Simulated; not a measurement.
# Cs (diamond type): a single-point run

The task is a single-point run on Cs (diamond type). The structure is shown as the input types it.

Method: DFT, PBE, all-electron LAPW, scalar-relativistic.

**1. The starting structure**

It takes space group Fd-3m (No. 227, cubic). The conventional cell has a = 10.148 Å, b = 10.148 Å, c = 10.148 Å, α = 90.00°, β = 90.00°, γ = 90.00°. Cs (site symmetry -43m) is surrounded by 4 Cs at 4.39 Å.

Coordinates:

```
CELL_PARAMETERS angstrom
0.00000 5.07423 5.07423
5.07423 0.00000 5.07423
5.07423 5.07423 0.00000
ATOMIC_POSITIONS crystal
Cs 0.87500 0.87500 0.87500
Cs 0.12500 0.12500 0.12500
```

**2. Input and run**

input.yaml reads:

```yaml
crystal:
  lattice:
    - [0.0, 5.0742295954, 5.0742295954]
    - [5.0742295954, 0.0, 5.0742295954]
    - [5.0742295954, 5.0742295954, 0.0]
  atoms:
    - { symbol: Cs, position: [-0.125, -0.125, -0.125] }
    - { symbol: Cs, position: [0.125, 0.125, 0.125] }
kpoints:
  mp_grid: { grid: [6, 6, 6] }
scf:
  occupations: { method: fermi_dirac, width: 0.08 }
  convergence: { dr2_threshold: 1.0e-16 }
  max_iter: 100
hamiltonian:
  xc: pbe
  pseudopotentials: { kind: all_electron, lapw: { basis_error: 0.001 } }
output:
  forces: true
  stress: true
  eigenvalues: true
  populations: true
```

Command:

```console
$ dft run input.yaml --threads 1 --pin off --max-ram 2048MiB --backend cpu --events-out ev --progress --plain --runs-dir out
```

**Question.** How will this run end, and is anything wrong with its input?

The program finished normally. That alone doesn't make the input a sound one.

Look at the input: scf.convergence.dr2_threshold is 1.0e-16. What could go wrong: threshold out of reach. Once met, so tight a threshold does no harm; it costs cycles.

Run again and compare: delete scf.convergence.dr2_threshold (the default then holds).

Cost: the run behind this (2 atoms in its input) took 4.8 s on one thread of Intel Xeon Platinum 8375C (Ice Lake), with a peak memory of 0.3 GiB. The host was shared, so the time is rough. The program was a development build.
